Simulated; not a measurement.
# Sn3As4: the cost of one run

Program: an electronic-structure code. Level of theory: DFT PBE, scalar-relativistic, plane waves, PAW. These are calculated values, not measurements.

## Step 1: The starting structure

It takes space group F-43m (No. 216, cubic). The conventional cell has a = 9.268 Å, b = 9.268 Å, c = 9.268 Å, α = 90.00°, β = 90.00°, γ = 90.00°. Sn (site symmetry -43m) has 12 As at 3.86 Å and 4 Sn at 4.01 Å as nearest neighbours. Around Sn (site symmetry -43m) lie 4 As at 2.09 Å. Sn (site symmetry -43m) is surrounded by 4 As at 1.93 Å. As (site symmetry 3m) is surrounded by 2 Sn at 1.93 to 2.09 Å.

As a file:

```cif
data_structure
_symmetry_space_group_name_H-M 'F-43m'
_symmetry_Int_Tables_number 216
_cell_length_a 9.2684
_cell_length_b 9.2684
_cell_length_c 9.2684
_cell_angle_alpha 90.000
_cell_angle_beta 90.000
_cell_angle_gamma 90.000
_cell_volume 796.18
loop_
_atom_site_label
_atom_site_type_symbol
_atom_site_symmetry_multiplicity
_atom_site_Wyckoff_symbol
_atom_site_fract_x
_atom_site_fract_y
_atom_site_fract_z
_atom_site_occupancy
Sn1 Sn 4 b 0.50000 0.00000 0.00000 1
Sn2 Sn 4 c 0.25000 0.25000 0.25000 1
Sn3 Sn 4 a 0.00000 0.00000 0.00000 1
As1 As 16 e 0.37998 0.12002 0.37998 1
```

The cell is invented: random cell by space group and Wyckoff sites (F-43m, No. 216). Lengths come from tabulated atomic sizes and are only a guess.

## Step 2: A first look at the guess

File input.yaml:

```yaml
crystal:
  lattice:
    - [0.0, 4.63419063, 4.63419063]
    - [4.63419063, 0.0, 4.63419063]
    - [4.63419063, 4.63419063, 0.0]
  atoms:
    - { symbol: Sn, position: [0.5, 0.5, 0.5] }
    - { symbol: Sn, position: [0.75, 0.75, 0.75] }
    - { symbol: Sn, position: [0.0, 0.0, 0.0] }
    - { symbol: As, position: [0.87997583, 0.87997583, 0.87997583] }
    - { symbol: As, position: [0.87997583, 0.87997583, 0.3600725] }
    - { symbol: As, position: [0.87997583, 0.3600725, 0.87997583] }
    - { symbol: As, position: [0.3600725, 0.87997583, 0.87997583] }
basis:
  ecutwfc: 420
kpoints:
  mp_grid: { grid: [4, 4, 4] }
hamiltonian:
  xc: pbe
scf:
  occupations: { method: gaussian, width: 0.1 }
  lower_state_search: "off"
output:
  forces: true
  stress: true
  eigenvalues: true
```

On the command line:

```sh
$ dft run input.yaml --threads 1 --pin off --max-ram 2560MiB --backend cpu --events-out ev --progress --plain --runs-dir out
```

What time and memory should one allow on 1 thread of Intel Xeon at 2.70GHz, shared host?

About 13 s, with a peak of 0.46 GiB.
